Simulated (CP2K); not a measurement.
# CH4GeS (SMILES S=[CH][GeH3]): GFN2-xTB

What is the energy change on altering one bond length of CH4GeS at GFN2-xTB? 

The calculation is run with CP2K 2026.2.

1 further run of the same task is left out (it didn't finish).

**1. The molecule**

CH4GeS has 7 atoms, charge 0, and is taken as a singlet. As SMILES, `S=[CH][GeH3]`. The coordinates come from a PBE0-D4/def2-TZVP relaxation.

Bond lengths: S1–C2 1.607 Å, C2–Ge3 1.963 Å, C2–H4 1.094 Å, Ge3–H5 1.539 Å, Ge3–H6 1.539 Å, Ge3–H7 1.530 Å. Angles: S1–C2–Ge3 124.3°, S1–C2–H4 119.0°, Ge3–C2–H4 116.6°, C2–Ge3–H5 108.7°, C2–Ge3–H6 108.7°, C2–Ge3–H7 108.6°, H5–Ge3–H6 108.4°, H5–Ge3–H7 111.2°, H6–Ge3–H7 111.2°.

**2. Energy and gradient at GFN2-xTB**

molecule.xyz reads:

```xyz
7

S      0.113400    -2.333900     0.621500
C     -0.561700    -0.986600     0.064700
Ge     0.366400     0.736100    -0.085300
H     -1.607200    -1.010200    -0.257200
H      0.334100     1.187100    -1.556200
H     -0.388400     1.778000     0.758900
H      1.804600     0.561500     0.408000
```

gas.inp reads:

```
&GLOBAL
    PROJECT gas
    RUN_TYPE ENERGY_FORCE
    PRINT_LEVEL MEDIUM
&END GLOBAL
&FORCE_EVAL
    METHOD Quickstep
    &DFT
        # Quickstep
        &QS
            METHOD XTB
            EPS_DEFAULT 1.0E-10
            &XTB
                GFN_TYPE TBLITE
                &TBLITE
                    METHOD GFN2
                &END TBLITE
                CHECK_ATOMIC_CHARGES F
            &END XTB
        &END QS
        &POISSON
            PERIODIC NONE
            POISSON_SOLVER ANALYTIC
        &END POISSON
        &SCF
            SCF_GUESS ATOMIC
            EPS_SCF 1.0E-07
            MAX_SCF 150
            ADDED_MOS 4
            &DIAGONALIZATION
                ALGORITHM STANDARD
            &END DIAGONALIZATION
            &MIXING
                METHOD DIRECT_P_MIXING
                ALPHA 0.4
            &END MIXING
            &SMEAR ON
                METHOD FERMI_DIRAC
                ELECTRONIC_TEMPERATURE [K] 300
            &END SMEAR
        &END SCF
        &PRINT
            &MOMENTS
                PERIODIC F
                REFERENCE COM
                MAX_MOMENT 1
            &END MOMENTS
            &MO ON
                ENERGIES T
                OCCUPATION_NUMBERS T
                NDIGITS 6
                &EACH
                    QS_SCF 0
                &END EACH
                ADD_LAST NUMERIC
            &END MO
            &HIRSHFELD OFF
            &END HIRSHFELD
        &END PRINT
    &END DFT
    # structure
    &SUBSYS
        &CELL
            ABC 11.4 12.1 10.3
            PERIODIC NONE
        &END CELL
        &TOPOLOGY
            COORD_FILE_NAME molecule.xyz
            COORD_FILE_FORMAT XYZ
            &CENTER_COORDINATES
            &END CENTER_COORDINATES
        &END TOPOLOGY
    &END SUBSYS
    &PRINT
        &FORCES ON
        &END FORCES
    &END PRINT
&END FORCE_EVAL
```

Launch:

```console
$ OMP_NUM_THREADS=1 cp2k.psmp gas.inp > gas.out
```

What it wrote:

```text
CP2K| version string:                                       CP2K version 2026.2
 CP2K| Input file name                                                   gas.inp

 GLOBAL| Basis set file name                                           BASIS_SET
 GLOBAL| Potential file name                                           POTENTIAL
 GLOBAL| Coordinate file name                                       molecule.xyz
 GLOBAL| Method name                                                        CP2K
 GLOBAL| Project name                                                        gas
 GLOBAL| Run type                                                   ENERGY_FORCE
 GLOBAL| FFT library                                                       FFTW3
 GLOBAL| Diagonalization library                                       ScaLAPACK
 GLOBAL| Global print level                                               MEDIUM
 GLOBAL| Total number of message passing processes                             1
 GLOBAL| Number of threads for this process                                    1
 GLOBAL| CPU model name                                                  UNKNOWN

 CELL| Volume [angstrom^3]:                                          1420.782000
 CELL| Vector a [angstrom]:      11.400     0.000     0.000   |a| =    11.400000
 CELL| Vector b [angstrom]:       0.000    12.100     0.000   |b| =    12.100000
 CELL| Vector c [angstrom]:       0.000     0.000    10.300   |c| =    10.300000
 CELL| Angle (b,c), alpha [degree]:                                    90.000000
 CELL| Angle (a,c), beta  [degree]:                                    90.000000
 CELL| Angle (a,b), gamma [degree]:                                    90.000000
 CELL| Numerically orthorhombic:                                             YES
 CELL| Periodicity                                                          NONE

 GENERATE|  Preliminary Number of Bonds generated:                             0
 GENERATE|  Achieved consistency in connectivity generation.

                  #####   #####        #     #   #     #       #
                 #     # #     #      #    ##### #     #   # #####  ####
                 #     # #           #       #   ###   #       #   #    #
                 #     #  #####     #        #   #  #  #   #   #   ######
                 #   # #       #   #         #   #   # #   #   #   #
                 #    #  #     #  #          #   #  #  # # #   #    #   #
                  #### #  #####  #           #   ###   ##  #   #     ###

                                   GFN2-xTB
                                 Version 0.0

 xTB| Parameter file                                             xTB1_parameters
 xTB| Basis expansion STO-NG                                                   6
 xTB| Basis expansion STO-NG for Hydrogen                                      4
 xTB| Repulsive pair potential accuracy                               0.1000E-09
 xTB| Repulsive enhancement factor                                      0.000000
 xTB| Halogen interaction potential                                            T
 xTB| Halogen interaction potential cutoff radius                         20.000
 xTB| Nonbonded interactions                                                   F
 xTB| vdW potential type:                                              DFTD3(BJ)
 xTB| D3 Dispersion: Parameter                                         dftd3.dat
 xTB| Huckel constants ks kp kd                        1.850     2.250     2.000
 xTB| Huckel constants ksp k2sh                                  2.080     2.850
 xTB| Mataga-Nishimoto exponent                                            2.000
 xTB| Repulsion potential exponent                                         1.500
 xTB| Coordination number scaling kcn(s) kcn(p) kc     0.006    -0.003    -0.005
 xTB| Electronegativity scaling                                           -0.007
 xTB| Halogen potential scaling kxr kx2                          1.300     0.440
 xTB| SCC mixer:                                                       AUTO
 xTB| tblite accuracy:                                                 1.000E+00
 xTB| tblite SCC mixer damping:                                            0.400
 xTB| tblite SCC mixer iterations:                                           250
 xTB| tblite SCC mixer memory:                                               250
 xTB| tblite SCC mixer solver:                                         GVD
 xTB| tblite SCC mixer omega0:                                         1.000E-02
 xTB| tblite SCC mixer min weight:                                     1.000E+00
 xTB| tblite SCC mixer max weight:                                     1.000E+05
 xTB| tblite SCC mixer weight factor:                                  1.000E-02

 ATOMIC KIND INFORMATION

  1. Atomic kind: S                                     Number of atoms:       1

     Orbital Basis Set                                                 S _STO-4G

       Number of orbital shell sets:                                           3
       Number of orbital shells:                                               3
       Number of primitive Cartesian functions:                               11
       Number of Cartesian basis functions:                                   10
       Number of spherical basis functions:                                    9
       Norm type:                                                              3

     AE Potential information for                                         Sulfur
       Gaussian exponent of the core charge distribution:               1.922338
       Electronic configuration (s p d ...):                       2   4   0   0

[... 107 lines left out ...]
 Extrapolation method: initial_guess

 Number of electrons:                                                         18
 Number of occupied orbitals:                                                  9
 Number of molecular orbitals:                                                26

 Number of orbital functions:                                                 26
 Number of independent orbital functions:                                     26

 SCF WAVEFUNCTION OPTIMIZATION

  Step     Update method      Time    Convergence         Total energy    Change
  ------------------------------------------------------------------------------
     1 TBLite/Diag 0.40E+00    0.0     0.75651907        -9.0460418382 -9.05E+00
     2 TBLite/Diag 0.40E+00    0.0     1.10243543        -9.0381015225  7.94E-03
     3 TBLite/Diag 0.40E+00    0.0     0.46478057        -9.2835409788 -2.45E-01
     4 TBLite/Diag 0.40E+00    0.0     0.03839189        -9.2857535023 -2.21E-03
     5 TBLite/Diag 0.40E+00    0.0     0.01840888        -9.2863686428 -6.15E-04
     6 TBLite/Diag 0.40E+00    0.0     0.00561753        -9.2863870718 -1.84E-05
     7 TBLite/Diag 0.40E+00    0.0     0.00259802        -9.2863995236 -1.25E-05
     8 TBLite/Diag 0.40E+00    0.0     0.00064424        -9.2864000948 -5.71E-07
     9 TBLite/Diag 0.40E+00    0.0     0.00027852        -9.2864001268 -3.20E-08
    10 TBLite/Diag 0.40E+00    0.0     0.00006503        -9.2864001313 -4.47E-09
    11 TBLite/Diag 0.40E+00    0.0     0.00001942        -9.2864001318 -5.34E-10
    12 TBLite/Diag 0.40E+00    0.0     0.00001103        -9.2864001319 -1.92E-11
    13 TBLite/Diag 0.40E+00    0.0     0.00000536        -9.2864001319 -1.13E-11
    14 TBLite/Diag 0.40E+00    0.0     0.00000079        -9.2864001319 -3.18E-13
    15 TBLite/Diag 0.40E+00    0.0     0.00000011        -9.2864001319  7.11E-15
    16 TBLite/Diag 0.40E+00    0.0     0.00000006        -9.2864001319  0.00E+00

  *** SCF run converged in    16 steps ***

  Core Hamiltonian energy:                                     -9.35926417871608
  Repulsive potential energy:                                   0.06844040597981
  Electrostatic energy:                                         0.00817954919876
  Self-consistent dispersion energy:                           -0.00375722211027
  Non-self consistent dispersion energy:                        0.00000131383935
  Correction for halogen bonding:                               0.00000000000000
  Electronic entropic energy:                                  -0.00000000007005
  Fermi energy:                                                -0.34307175150804

  Total energy:                                                -9.28640013187848
  Total energy (extrapolated to T->0):                         -9.28640013184345

 MULLIKEN POPULATION ANALYSIS

  # Atom   Element   Kind        Atomic population                    Net charge
       1     S          1                 6.166085                     -0.166085
       2     C          2                 3.993602                      0.006398
       3     Ge         3                 3.895082                      0.104918
       4     H          4                 0.951306                      0.048694
       5     H          4                 1.002857                     -0.002857
       6     H          4                 1.002799                     -0.002799
       7     H          4                 0.988269                      0.011731
 # Total charge                          18.000000                      0.000000

 TB_DIPOLE| Dipole type                                             non-periodic
 TB_DIPOLE| Ref. Point [Bohr]      10.95503998      11.47794991      10.70230462
 TB_DIPOLE| Moment [a.u.]          -0.07737514       0.77020155      -0.22142498
 TB_DIPOLE| Moment [Debye]         -0.19666796       1.95765688      -0.56280612
 TB_DIPOLE| Derivative [a.u.]       0.00000000       0.00000000       0.00000000

 MO| EIGENVALUES AND OCCUPATION NUMBERS
 MO|
 MO|  Index      Eigenvalue [a.u.]        Eigenvalue [eV]             Occupation
 MO|      1              -0.720723             -19.611879               2.000000
 MO|      2              -0.648319             -17.641670               2.000000
 MO|      3              -0.582359             -15.846805               2.000000
[... 22 lines of this table left out ...]
 MO|     26               0.972445              26.461578               0.000000
 MO| Sum:                                                              18.000000
 MO| E(Fermi):           -0.343072 a.u.         -9.335457 eV

 ENERGY| Total FORCE_EVAL ( QS ) energy [hartree]             -9.286400131878480

 FORCES| Atomic forces [hartree/bohr]
 FORCES|   Atom     x               y               z               |f|
 FORCES|      1  1.99691172E-03 -5.60616595E-03  2.06056820E-03   6.29783251E-03
 FORCES|      2 -4.69433190E-03  9.09816224E-03 -3.80172120E-03   1.09209154E-02
 FORCES|      3  4.00521238E-03  5.22427476E-03 -9.27500561E-05   6.58356860E-03
[... 4 lines of this table left out ...]
 FORCES| Sum     4.68375339E-17 -7.71951947E-17  4.33680869E-17
 FORCES| Total atomic force                                       1.00168077E-16

 MEMORY| Estimated peak process memory [MiB]                                 140

 -------------------------------------------------------------------------------
 ----                             MULTIGRID INFO                            ----
 -------------------------------------------------------------------------------
 total grid count     :          1122              cutoff [a.u.]            1.00

 -------------------------------------------------------------------------------
 -                                                                             -
 -                                T I M I N G                                  -
 -                                                                             -
 -------------------------------------------------------------------------------
 SUBROUTINE                       CALLS  ASD         SELF TIME        TOTAL TIME
                                MAXIMUM       AVERAGE  MAXIMUM  AVERAGE  MAXIMUM
 CP2K                                 1  1.0    0.003    0.003    0.050    0.050
 qs_forces                            1  2.0    0.000    0.000    0.040    0.040
 qs_energies                          1  3.0    0.000    0.000    0.037    0.037
 scf_env_do_scf                       1  4.0    0.000    0.000    0.032    0.032
 scf_env_do_scf_inner_loop           16  5.0    0.004    0.004    0.032    0.032
 qs_scf_new_mos                      16  6.0    0.000    0.000    0.021    0.021
 cp_dbcsr_plus_fm_fm_t               18  7.9    0.000    0.000    0.013    0.013
 calculate_dm_sparse                 17  7.0    0.000    0.000    0.012    0.012
 dbcsr_multiply_generic              18  8.9    0.001    0.001    0.010    0.010
 rebuild_ks_matrix                   17  6.8    0.000    0.000    0.006    0.006
 build_tblite_ks_matrix              17  7.8    0.005    0.005    0.006    0.006
 qs_ks_update_qs_env                 16  6.0    0.000    0.000    0.005    0.005
 make_m2s                            36  9.9    0.000    0.000    0.005    0.005
 qs_init_subsys                       1  2.0    0.001    0.001    0.005    0.005
 copy_dbcsr_to_fm                    33  7.4    0.000    0.000    0.005    0.005
 -------------------------------------------------------------------------------

 -------------------------------------------------------------------------------
```

Run time: 0.4 s. Hardware: 1 thread of Arm Neoverse N1, shared host; peak memory 0.14 GiB.

(Part 1 of 2 ends here.)
